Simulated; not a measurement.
# ScI2Cl: a trial structure relaxed, part 2 of 3

Aim: relax a trial structure of ScI2Cl and see where it ends.

DFT PBE, scalar-relativistic, plane waves, PAW. Earlier steps stand in the parts before.

## 3. Coarse relaxation

input.yaml reads:

```yaml
crystal:
  lattice:
    - [4.47917897, 0.0, 0.0]
    - [-2.23958948, 3.87908278, 0.0]
    - [0.0, 0.0, 7.6301401]
  atoms:
    - { symbol: Sc, position: [0.0, 0.0, 0.5] }
    - { symbol: I, position: [0.0, 0.0, 0.25884512] }
    - { symbol: I, position: [0.0, 0.0, 0.74115488] }
    - { symbol: Cl, position: [0.0, 0.0, 0.0] }
basis:
  ecutwfc: 420
kpoints:
  mp_grid: { grid: [6, 6, 2] }
hamiltonian:
  xc: pbe
scf:
  occupations: { method: gaussian, width: 0.1 }
  lower_state_search: "off"
output:
  forces: true
  stress: true
  eigenvalues: true
relax:
  adjacent_minimum: "off"
  f_tol: 0.04
  max_steps: 70
  cell: { stress_tol: 0.4 }
```

Launch:

```
dft run input.yaml --threads 1 --pin off --max-ram 2048MiB --backend cpu --events-out ev --progress --plain --runs-dir out
```

The program printed:

```text
Warning: RAYON_NUM_THREADS=1 ignored (pool sized by the plan → 1); use --threads N
Engine: dft, aarch64-unknown-linux-gnu
Pseudopotentials: kind: paw
Pseudopotential: Sc, paw, valence charge 11, recommended cutoff 420 eV (normal), Sc.paw
Pseudopotential: I, paw, valence charge 17, recommended cutoff 420 eV (normal), I.paw
Pseudopotential: Cl, paw, valence charge 7, recommended cutoff 420 eV (normal), Cl.paw
Functional definition: PBE
  parameter kappa = 0.804
  parameter beta = 0.06672455060314922
  exchange = pbe_x(kappa = kappa, mu = beta*pi^2/3)
  correlation = pbe_c(beta = beta)
Crystal: 4 atoms, lattice volume = 132.574 Å³
Basis set: ecut = 420 eV, 2623 PW (Γ), exchange–correlation on 60×60×108 points (8 copies of the dense FFT grid, shifted against one another)
Bands: 32, of which v1, the nominal top of the filled ones, is band 26 counted from 1 (25 counted from 0)
Symmetry: 24 space group operations
Space group: P6/mmm (ITA 191), of the structure as read, at distance tolerance 5.1e-5 Å
k-points: 14 of 72
Non-local potential: Sc, projectors of the file, l = 0: 3, l = 1: 2, l = 2: 3, l = 3: 1
Non-local potential: I, projectors of the file, l = 0: 2, l = 1: 2, l = 2: 2, l = 3: 2
Non-local potential: Cl, projectors of the file, l = 0: 2, l = 1: 2, l = 2: 2
PAW form: soft (Blöchl's): semilocal exchange-correlation on the pseudo side does not see the compensation charge
PAW one-centre angular grid: Sc, 590 points (default); XC on 64 Gauss nodes
PAW one-centre angular grid: I, 590 points (default); XC on 64 Gauss nodes
PAW one-centre angular grid: Cl, 110 points (default); XC on 64 Gauss nodes
Initial density: superposition of atomic densities (neutral atoms: chi_scale 0, normalization atom), corrected by the library's trained network
Initial wavefunctions: pseudopotential atomic-orbital guess
Functional: x = pbe(κ = 0.804, μ = 0.2195149727645171), c = pbe(β = 0.06672455060314922)
SCF iter   1: F=—  HF=-18215.721460 eV  |F-HF|=—  |Δ(HF+E_count)|=         —  Δρ=2.94e-2  dr2=1.51e0  ethr=1.77e-3  ⟨swp⟩=7.7  Hψ=2282  notcnv=0
preconditioner: auto → LDOS  [metal: Δε(μ)=0.084 eV  Ē_g=8.102 eV  σ=0.100 eV  W_gap=0.45  n_scr=34 (ndim 8)  ℏωp=14.4 eV  f_vac=0.170  D(μ)=1.82/eV (n_scr^D=2)  β→1.0]
SCF iter   2: F=—  HF=-18215.795504 eV  |F-HF|=—  |Δ(HF+E_count)|=   7.40e-2  Δρ=2.68e-2  dr2=3.29e0  ethr=1.77e-3  ⟨swp⟩=4.7  Hψ=1176  notcnv=0  defer=15
SCF iter   3: F=—  HF=-18215.488557 eV  |F-HF|=—  |Δ(HF+E_count)|=   3.07e-1  Δρ=6.96e-3  dr2=1.27e-1  ethr=1.77e-3  ⟨swp⟩=3.9  Hψ=807  notcnv=0  defer=10
SCF iter   4: F=—  HF=-18215.473704 eV  |F-HF|=—  |Δ(HF+E_count)|=   1.49e-2  Δρ=1.14e-3  dr2=2.55e-3  ethr=2.44e-4  ⟨swp⟩=2.4  Hψ=580  notcnv=0  defer=5
SCF iter   5: F=—  HF=-18215.474105 eV  |F-HF|=—  |Δ(HF+E_count)|=   4.01e-4  Δρ=4.13e-4  dr2=7.19e-4  ethr=4.91e-6  ⟨swp⟩=2.1  Hψ=674  notcnv=0  defer=5
SCF iter   6: F=—  HF=-18215.474121 eV  |F-HF|=—  |Δ(HF+E_count)|=   1.64e-5  Δρ=1.40e-4  dr2=5.69e-5  ethr=1.38e-6  ⟨swp⟩=1.6  Hψ=466  notcnv=0  defer=5
SCF iter   7: F=—  HF=-18215.474133 eV  |F-HF|=—  |Δ(HF+E_count)|=   1.23e-5  Δρ=6.26e-5  dr2=4.31e-6  ethr=1.09e-7  ⟨swp⟩=2.0  Hψ=802  notcnv=0  defer=5
SCF iter   8: F=—  HF=-18215.474133 eV  |F-HF|=—  |Δ(HF+E_count)|=   5.10e-7  Δρ=1.70e-5  dr2=7.37e-7  ethr=8.28e-9  ⟨swp⟩=2.0  Hψ=799  notcnv=0  defer=5
SCF iter   9: F=-18215.474133 eV  HF=-18215.474133 eV  |F-HF|=1.63e-8  |Δ(HF+E_count)|=   3.23e-9  Δρ=4.15e-6  dr2=3.43e-8  ethr=1.92e-10  ⟨swp⟩=8.1  Hψ=2083  notcnv=0
SCF 1 converged in 9 iterations: F = -18215.474133 eV  dr2 = 3.43e-8
relax step   1: F+E_penalty+E_count = -18215.47413292 eV  Δ(F+E_penalty+E_count) = +0.000e0 eV  max|allowed force component| = 1.249e1 eV/Å  Δτ_max = 0.0000 Å  P = +73.063 GPa  Ω = 132.574 Å³  (9 SCF iters, dr2 threshold 1.00e-7 eV, accepted)
Crystal: 4 atoms, lattice volume = 139.066 Å³
Basis set: ecut = 420 eV, 2709 PW (Γ), exchange–correlation on 60×60×108 points (8 copies of the dense FFT grid, shifted against one another)
Initial density: handed on by an earlier stage of this run
Initial wavefunctions: those handed on with the density
SCF iter   1: F=—  HF=-18224.923300 eV  |F-HF|=—  |Δ(HF+E_count)|=         —  Δρ=2.87e-2  dr2=3.31e0  ethr=3.10e-3  ⟨swp⟩=7.2  Hψ=2191  notcnv=0
preconditioner: auto → LDOS  [insulator: Δε(μ)=0.179 eV  Ē_g=8.173 eV  σ=0.100 eV  W_gap=0.66  n_scr=34 (ndim 8)  ℏωp=14.1 eV  f_vac=0.149  D(μ)=2.19/eV (n_scr^D=10)  ε∞_Penn≈4.0  β→1.0]
SCF iter   2: F=—  HF=-18224.690613 eV  |F-HF|=—  |Δ(HF+E_count)|=   2.33e-1  Δρ=2.42e-2  dr2=1.40e0  ethr=3.10e-3  ⟨swp⟩=4.5  Hψ=1164  notcnv=0  defer=19
SCF iter   3: F=—  HF=-18224.406513 eV  |F-HF|=—  |Δ(HF+E_count)|=   2.84e-1  Δρ=3.30e-3  dr2=1.85e-2  ethr=2.68e-3  ⟨swp⟩=4.5  Hψ=1048  notcnv=0  defer=11
SCF iter   4: F=—  HF=-18224.405532 eV  |F-HF|=—  |Δ(HF+E_count)|=   9.81e-4  Δρ=6.48e-4  dr2=8.69e-4  ethr=3.56e-5  ⟨swp⟩=3.0  Hψ=849  notcnv=0  defer=5
SCF iter   5: F=—  HF=-18224.405572 eV  |F-HF|=—  |Δ(HF+E_count)|=   4.07e-5  Δρ=1.54e-4  dr2=3.57e-5  ethr=1.67e-6  ⟨swp⟩=2.9  Hψ=957  notcnv=0  defer=5
SCF iter   6: F=—  HF=-18224.405602 eV  |F-HF|=—  |Δ(HF+E_count)|=   2.95e-5  Δρ=4.59e-5  dr2=4.09e-6  ethr=6.87e-8  ⟨swp⟩=2.4  Hψ=805  notcnv=0  defer=5
SCF iter   7: F=-18224.405603 eV  HF=-18224.405603 eV  |F-HF|=2.07e-8  |Δ(HF+E_count)|=   8.50e-7  Δρ=1.15e-5  dr2=2.28e-7  ethr=7.69e-10  ⟨swp⟩=8.7  Hψ=2530  notcnv=0
SCF 2 converged in 7 iterations: F = -18224.405603 eV  dr2 = 2.28e-7
relax step   2: F+E_penalty+E_count = -18224.40560282 eV  Δ(F+E_penalty+E_count) = -8.931e0 eV  max|allowed force component| = 2.583e0 eV/Å  Δτ_max = 0.0617 Å  P = +54.983 GPa  Ω = 139.066 Å³  energy of the carried Pulay correction = -1.257e-3 eV  (7 SCF iters, dr2 threshold 4.00e-7 eV, accepted)
Crystal: 4 atoms, lattice volume = 145.516 Å³
Basis set: ecut = 420 eV, 2843 PW (Γ), exchange–correlation on 60×60×108 points (8 copies of the dense FFT grid, shifted against one another)
iter 1 solved again at ethr=3.00e-3 eV; its pass at ethr=3.10e-3 eV (dr2=1.56e0 eV) is discarded
SCF iter   1: F=—  HF=-18230.359653 eV  |F-HF|=—  |Δ(HF+E_count)|=         —  Δρ=1.52e-2  dr2=1.57e0  ethr=3.00e-3  ⟨swp⟩=1.1  Hψ=2610  notcnv=0
preconditioner: auto → LDOS  [metal: Δε(μ)=0.063 eV  Ē_g=7.798 eV  σ=0.100 eV  W_gap=0.34  n_scr=36 (ndim 8)  ℏωp=13.8 eV  f_vac=0.163  D(μ)=2.95/eV (n_scr^D=22)  β→1.0]
SCF iter   2: F=—  HF=-18230.211055 eV  |F-HF|=—  |Δ(HF+E_count)|=   1.49e-1  Δρ=1.23e-2  dr2=2.69e-1  ethr=3.00e-3  ⟨swp⟩=4.6  Hψ=1087  notcnv=0  defer=4
SCF iter   3: F=—  HF=-18230.136109 eV  |F-HF|=—  |Δ(HF+E_count)|=   7.49e-2  Δρ=3.23e-3  dr2=9.98e-3  ethr=5.17e-4  ⟨swp⟩=2.4  Hψ=964  notcnv=0  defer=16
SCF iter   4: F=—  HF=-18230.133724 eV  |F-HF|=—  |Δ(HF+E_count)|=   2.38e-3  Δρ=9.05e-4  dr2=9.84e-4  ethr=1.92e-5  ⟨swp⟩=2.1  Hψ=837  notcnv=0  defer=16
SCF iter   5: F=—  HF=-18230.133683 eV  |F-HF|=—  |Δ(HF+E_count)|=   4.12e-5  Δρ=3.04e-4  dr2=3.77e-4  ethr=1.89e-6  ⟨swp⟩=2.4  Hψ=670  notcnv=0  defer=16
SCF iter   6: F=—  HF=-18230.133661 eV  |F-HF|=—  |Δ(HF+E_count)|=   2.25e-5  Δρ=1.31e-4  dr2=5.09e-5  ethr=7.26e-7  ⟨swp⟩=2.0  Hψ=532  notcnv=0  defer=16
SCF iter   7: F=—  HF=-18230.133651 eV  |F-HF|=—  |Δ(HF+E_count)|=   9.60e-6  Δρ=2.83e-5  dr2=9.92e-7  ethr=9.78e-8  ⟨swp⟩=2.6  Hψ=552  notcnv=0  defer=16
SCF iter   8: F=-18230.133651 eV  HF=-18230.133651 eV  |F-HF|=1.34e-7  |Δ(HF+E_count)|=   5.03e-8  Δρ=5.62e-6  dr2=1.60e-7  ethr=7.69e-10  ⟨swp⟩=12.4  Hψ=2286  notcnv=0
SCF 3 converged in 8 iterations: F = -18230.133651 eV  dr2 = 1.60e-7
relax step   3: F+E_penalty+E_count = -18230.13365103 eV  Δ(F+E_penalty+E_count) = -5.728e0 eV  max|allowed force component| = 2.658e0 eV/Å  Δτ_max = 0.0049 Å  P = +38.814 GPa  Ω = 145.516 Å³  energy of the carried Pulay correction = -2.448e-3 eV  (8 SCF iters, dr2 threshold 4.00e-7 eV, accepted)
[... from here on, the SCF cycles and remarks between the steps are left out ...]
relax step   4: F+E_penalty+E_count = -18234.22851263 eV  Δ(F+E_penalty+E_count) = -4.095e0 eV  max|allowed force component| = 8.636e-1 eV/Å  Δτ_max = 0.0135 Å  P = +27.524 GPa  Ω = 151.731 Å³  energy of the carried Pulay correction = -3.544e-3 eV  (10 SCF iters, dr2 threshold 4.00e-7 eV, accepted)
relax step   5: F+E_penalty+E_count = -18237.15860603 eV  Δ(F+E_penalty+E_count) = -2.930e0 eV  max|allowed force component| = 5.692e-2 eV/Å  Δτ_max = 0.0051 Å  P = +18.911 GPa  Ω = 157.880 Å³  energy of the carried Pulay correction = -4.583e-3 eV  (9 SCF iters, dr2 threshold 4.00e-7 eV, accepted)
relax step   6: F+E_penalty+E_count = -18239.08036439 eV  Δ(F+E_penalty+E_count) = -1.922e0 eV  max|allowed force component| = 2.638e-1 eV/Å  Δτ_max = 0.0033 Å  P = +11.991 GPa  Ω = 163.770 Å³  energy of the carried Pulay correction = -5.539e-3 eV  (10 SCF iters, dr2 threshold 4.00e-7 eV, accepted)
relax step   7: F+E_penalty+E_count = -18240.24166240 eV  Δ(F+E_penalty+E_count) = -1.161e0 eV  max|allowed force component| = 3.341e-1 eV/Å  Δτ_max = 0.0076 Å  P = +6.268 GPa  Ω = 169.186 Å³  energy of the carried Pulay correction = -6.385e-3 eV  (9 SCF iters, dr2 threshold 4.00e-7 eV, accepted)
relax step   8: F+E_penalty+E_count = -18240.77956242 eV  Δ(F+E_penalty+E_count) = -5.379e-1 eV  max|allowed force component| = 2.917e-1 eV/Å  Δτ_max = 0.0126 Å  P = +1.340 GPa  Ω = 171.425 Å³  energy of the carried Pulay correction = -6.726e-3 eV  (8 SCF iters, dr2 threshold 4.00e-7 eV, accepted)
relax step   9: F+E_penalty+E_count = -18240.88128271 eV  Δ(F+E_penalty+E_count) = -1.017e-1 eV  max|allowed force component| = 1.497e-1 eV/Å  Δτ_max = 0.0099 Å  P = +0.054 GPa  Ω = 160.471 Å³  energy of the carried Pulay correction = -5.008e-3 eV  (9 SCF iters, dr2 threshold 4.00e-7 eV, accepted)
relax step  10: F+E_penalty+E_count = -18240.88553684 eV  Δ(F+E_penalty+E_count) = -4.254e-3 eV  max|allowed force component| = 6.455e-2 eV/Å  Δτ_max = 0.0043 Å  P = +0.011 GPa  Ω = 156.862 Å³  energy of the carried Pulay correction = -4.414e-3 eV  (7 SCF iters, dr2 threshold 4.00e-7 eV, accepted)
relax step  11: F+E_penalty+E_count = -18240.88580442 eV  Δ(F+E_penalty+E_count) = -2.676e-4 eV  max|allowed force component| = 4.033e-2 eV/Å  Δτ_max = 0.0013 Å  P = -0.003 GPa  Ω = 157.643 Å³  energy of the carried Pulay correction = -4.544e-3 eV  (6 SCF iters, dr2 threshold 2.60e-7 eV, accepted)
relax step  12: F+E_penalty+E_count = -18240.88588680 eV  Δ(F+E_penalty+E_count) = -8.238e-5 eV  max|allowed force component| = 5.939e-4 eV/Å  Δτ_max = 0.0020 Å  P = +0.001 GPa  Ω = 157.876 Å³  energy of the carried Pulay correction = -4.582e-3 eV  (6 SCF iters, dr2 threshold 1.02e-7 eV, accepted)
relax step  13: F+E_penalty+E_count = -18241.39083429 eV  Δ(F+E_penalty+E_count) = -5.049e-1 eV  max|allowed force component| = 8.742e-2 eV/Å  Δτ_max = 0.0000 Å  P = +3.484 GPa  Ω = 157.876 Å³  stress off target by 9.41e0 GPa  SCF on the basis re-selected at this cell (its energy is not comparable with the rows above)  (8 SCF iters)
relax step  14: F+E_penalty+E_count = -18241.59098764 eV  Δ(F+E_penalty+E_count) = -2.002e-1 eV  max|allowed force component| = 6.670e-2 eV/Å  Δτ_max = 0.0167 Å  P = +0.585 GPa  Ω = 171.077 Å³  energy of the carried Pulay correction = -1.183e-3 eV  (8 SCF iters, dr2 threshold 4.00e-7 eV, accepted)
relax step  15: F+E_penalty+E_count = -18241.59680829 eV  Δ(F+E_penalty+E_count) = -5.821e-3 eV  max|allowed force component| = 8.381e-2 eV/Å  Δτ_max = 0.0258 Å  P = -0.259 GPa  Ω = 183.405 Å³  energy of the carried Pulay correction = -2.375e-3 eV  (10 SCF iters, dr2 threshold 4.00e-7 eV, accepted)
relax step  16: F+E_penalty+E_count = -18241.60185310 eV  Δ(F+E_penalty+E_count) = -5.045e-3 eV  max|allowed force component| = 1.318e-3 eV/Å  Δτ_max = 0.0116 Å  P = -0.036 GPa  Ω = 179.780 Å³  energy of the carried Pulay correction = -2.018e-3 eV  (7 SCF iters, dr2 threshold 4.00e-7 eV, accepted)
Basis set: ecut = 420 eV, 3535 PW (Γ), exchange–correlation on 60×60×150 points (8 copies of the dense FFT grid, shifted against one another)
iter 1 solved again at ethr=7.90e-7 eV; its pass at ethr=3.10e-3 eV (dr2=4.11e-4 eV) is discarded
SCF iter   1: F=—  HF=-18241.551008 eV  |F-HF|=—  |Δ(HF+E_count)|=         —  Δρ=1.07e-3  dr2=8.78e-5  ethr=7.90e-7  ⟨swp⟩=3.1  Hψ=3152  notcnv=0
preconditioner: auto → LDOS  [metal: Δε(μ)=0.019 eV  Ē_g=6.251 eV  σ=0.100 eV  W_gap=0.11  n_scr=36 (ndim 8)  ℏωp=13.6 eV  f_vac=0.140  D(μ)=3.46/eV (n_scr^D=24)  β→1.0]
SCF iter   2: F=—  HF=-18241.603224 eV  |F-HF|=—  |Δ(HF+E_count)|=   5.22e-2  Δρ=8.91e-5  dr2=5.01e-5  ethr=1.69e-7  ⟨swp⟩=3.0  Hψ=711  notcnv=0
SCF iter   3: F=—  HF=-18241.603096 eV  |F-HF|=—  |Δ(HF+E_count)|=   1.28e-4  Δρ=6.42e-5  dr2=7.33e-6  ethr=9.63e-8  ⟨swp⟩=2.0  Hψ=625  notcnv=0
SCF iter   4: F=—  HF=-18241.603232 eV  |F-HF|=—  |Δ(HF+E_count)|=   1.36e-4  Δρ=3.22e-5  dr2=4.63e-6  ethr=1.41e-8  ⟨swp⟩=2.0  Hψ=801  notcnv=0
SCF iter   5: F=—  HF=-18241.603279 eV  |F-HF|=—  |Δ(HF+E_count)|=   4.77e-5  Δρ=1.10e-5  dr2=4.18e-7  ethr=8.90e-9  ⟨swp⟩=2.3  Hψ=655  notcnv=0
SCF iter   6: F=—  HF=-18241.603280 eV  |F-HF|=—  |Δ(HF+E_count)|=   3.40e-7  Δρ=2.88e-6  dr2=2.49e-8  ethr=8.04e-10  ⟨swp⟩=2.0  Hψ=620  notcnv=0
SCF iter   7: F=-18241.603280 eV  HF=-18241.603280 eV  |F-HF|=4.51e-10  |Δ(HF+E_count)|=   3.26e-8  Δρ=7.63e-7  dr2=1.69e-9  ethr=4.92e-12  ⟨swp⟩=4.2  Hψ=2013  notcnv=0
SCF 17 converged in 7 iterations: F = -18241.603280 eV  dr2 = 1.69e-9
relax step  17: F+E_penalty+E_count = -18241.60327971 eV  Δ(F+E_penalty+E_count) = -1.427e-3 eV  max|allowed force component| = 1.197e-3 eV/Å  Δτ_max = 0.0000 Å  P = -0.043 GPa  Ω = 179.780 Å³  stress off target by 5.51e-2 GPa  SCF on the basis re-selected at this cell (its energy is not comparable with the rows above)  (7 SCF iters)
basis re-selected at this cell: Δ(F+E_penalty+E_count) = -1.427e-3 eV, ΔP = -0.007 GPa vs the last step (what re-selecting the basis moved, of the pressure what is left beyond the Pulay correction that the steps carried, after the strain that the cell walked since its last selection, with what the two solves' SCF thresholds leave and, on support functions, any second-order correction that the steps lacked; it is no measure of the basis error at this ecutwfc). The dense FFT grid was sized anew with the basis: this SCF ran on 30×30×75 points, the steps before it on 30×30×72, so part of this shift can come from that change (see relax.cell in the input reference). This SCF's stress stands 5.51e-2 GPa from its target on what of the cell is left free (relax.cell.stress_tol is 4.00e-1 GPa) and its largest allowed force component is 1.20e-3 eV/Å (relax.f_tol is 4.00e-2 eV/Å): within both
SCF converged after 7 iterations
Free energy (F): -18241.603280 eV
Harris-Foulkes:  -18241.603280 eV  (|F-HF|=4.51e-10)
Internal energy: -18241.586041 eV  (E = F + TS)
E sigma→0 (E₀):  -18241.594660 eV
Entropy (-TS):   -0.017239 eV (-4.310 meV/atom)
Fermi energy:    2.814365 eV
--- Per-component energies (eV) ---
  E_band       = -1140.364205
  E_kinetic    = 794.471348
  E_local      = -6339.237063  (includes V_loc(G=0)·N_el)
  E_nonlocal   = -70.566474
  E_hartree    = 2960.635354
  E_xc         = -464.203962
  E_vxc        = -503.611788  (∫ρ·V_xc dr)
  E_paw        = -11245.263138  (= ΣΔE_a)
  E_vpaw       = -942.691652  (= ΣTr[D̂ρ^β])
  E_aug_tail   = 0.000070  (compensation charges beyond the density's cutoff)
  E_ewald      = -3877.422177
  E_smearing   = -0.017239  (= −TS)
  E_closure    = -0.000000  (closes the sum)
  Σ components = -18241.603280   (vs F -18241.603280, Δ=0.00e0)
--- Forces (eV/Å), atoms counted from 1 ---
  atom   1  Sc    -0.00000000     0.00000000     0.00000000
  atom   2  I     -0.00000000     0.00000000    -0.00119689
  atom   3  I      0.00000000     0.00000000     0.00119689
  atom   4  Cl    -0.00000000     0.00000000     0.00000000
  max |Σ_I F_I| component: 1.29e-28 eV/Å
--- Stress (GPa, compression-positive) ---
       -0.036908       0.000000      -0.000000
        0.000000      -0.036908       0.000000
       -0.000000       0.000000      -0.055113
  P = ⅓ Tr σ = -0.0430 GPa (-0.430 kbar)
--- Band table (eV; the first three rows and the last of 14) ---
  k-point 0: bands = ["-47.7716", "-42.0904", "-42.0883", "-42.0442", "-42.0442", "-42.0441", "-42.0441", "-41.9419", "-41.9419", "-41.9419", "-41.9419", "-26.5156", "-26.5156", "-26.1417", "-11.1008", "-9.6288", "-9.4390", "-1.4565", "-0.7561", "1.2663", "1.2663", "1.4038", "1.4038", "1.7619", "2.2451", "2.2451", "2.9869", "3.6392", "3.6392", "4.6243", "4.6243", "7.0717"]
  k-point 1: bands = ["-47.7716", "-42.0905", "-42.0883", "-42.0441", "-42.0441", "-42.0441", "-42.0441", "-41.9419", "-41.9419", "-41.9419", "-41.9419", "-26.5156", "-26.5156", "-26.1417", "-11.0874", "-9.7905", "-9.2752", "-2.0056", "0.4463", "1.1234", "1.1234", "1.3713", "1.7245", "1.7245", "2.0317", "2.0317", "2.3888", "3.6392", "3.6392", "4.6803", "4.6803", "7.2714"]
  k-point 2: bands = ["-47.7715", "-42.0904", "-42.0882", "-42.0442", "-42.0442", "-42.0442", "-42.0441", "-41.9419", "-41.9419", "-41.9418", "-41.9418", "-26.5182", "-26.5163", "-26.1413", "-11.0789", "-9.5738", "-9.3903", "-1.4069", "-0.6489", "0.7754", "0.9182", "1.1870", "1.3058", "1.7448", "2.1729", "2.3332", "3.0419", "3.5490", "3.7821", "4.4828", "4.5931", "7.0104"]
  k-point 13: bands = ["-47.7710", "-42.0903", "-42.0881", "-42.0442", "-42.0442", "-42.0442", "-42.0442", "-41.9417", "-41.9417", "-41.9417", "-41.9417", "-26.5230", "-26.5230", "-26.1402", "-10.9916", "-9.5303", "-9.0405", "-1.6975", "0.0521", "0.0521", "0.3380", "0.3380", "0.8386", "1.4686", "1.4686", "2.3204", "3.4969", "3.4969", "4.3162", "4.3162", "4.7081", "6.0616"]
--- Relaxed structure (15 steps of the walk, 15 accepted, 2 SCFs on fresh bases) ---
  F+E_penalty+E_count = -18241.60327971 eV   max|allowed force component| = 1.197e-3 eV/Å   (the final SCF, on the basis selected at the relaxed cell)
  cell:  # Å, volume = 179.7801 Å³
    - [4.359102753788686, -2.8093645855131683e-9, 0.0]
    - [-2.1795513744613615, 3.7750937238923865, 0.0]
    - [0.0, 0.0, 10.924881125928424]
  atoms:
    - { symbol: Sc, position: [-6.181128764347403e-44, -3.227120175237035e-44, 0.5000000000000001] }
    - { symbol: I, position: [4.497512106440295e-44, 1.4449791842292773e-44, 0.2583915512001348] }
    - { symbol: I, position: [4.497512106440295e-44, 1.4449791842292773e-44, 0.741608448799865] }
    - { symbol: Cl, position: [-2.813895448533186e-44, 3.371618067784805e-45, 3.978650513847593e-19] }
```

Run time: 92 s. Hardware: 1 thread of Arm Neoverse V1, shared host; peak memory 0.44 GiB.

Step by step:

| step | E - E(step 1) (eV/cell) | largest force component (eV/Å) | pressure (GPa) | volume (Å³) |
| --- | --- | --- | --- | --- |
| 1 | 0.0000 | 12.4918 | 73.06 | 132.57 |
| 2 | -8.9315 | 2.5833 | 54.98 | 139.07 |
| 3 | -14.6595 | 2.6579 | 38.81 | 145.52 |
| 4 | -18.7544 | 0.8636 | 27.52 | 151.73 |
| 5 | -21.6845 | 0.0569 | 18.91 | 157.88 |
| 6 | -23.6062 | 0.2638 | 11.99 | 163.77 |
| 7 | -24.7675 | 0.3341 | 6.27 | 169.19 |
| 8 | -25.3054 | 0.2917 | 1.34 | 171.42 |
| 9 | -25.4071 | 0.1497 | 0.05 | 160.47 |
| 10 | -25.4114 | 0.0645 | 0.01 | 156.86 |
| 11 | -25.4117 | 0.0403 | 0.00 | 157.64 |
| 12 | -25.4118 | 0.0006 | 0.00 | 157.88 |
| 13 | -25.9167 | 0.0874 | 3.48 | 157.88 |
| 14 | -26.1169 | 0.0667 | 0.59 | 171.08 |
| 15 | -26.1227 | 0.0838 | -0.26 | 183.40 |
| 16 | -26.1277 | 0.0013 | -0.04 | 179.78 |
| 17 | -26.1291 | 0.0012 | -0.04 | 179.78 |

Step 1 is the start. Steps 13, 17 each repeat the geometry before them on a plane-wave basis chosen anew, so the energy can jump there without any move.

|  | before | after | change |
| --- | --- | --- | --- |
| a (Å) | 4.479 | 4.359 | -2.7 % |
| b (Å) | 4.479 | 4.359 | -2.7 % |
| c (Å) | 7.630 | 10.925 | +43.2 % |
| volume (Å³/atom) | 33.14 | 44.95 | +35.6 % |
| shortest distance (Å) | 1.840 | 2.640 | +43.4 % |
| space group (0.01 Å) | P6/mmm | P6/mmm | same |

The end holds layers, chains or molecules that no bond joins, and this functional has no dispersion term, so the space between them comes out too large.

Forces and stress were held to the start's 24 operations: a distortion of lower symmetry was not tested.

(Part 2 of 3 ends here.)
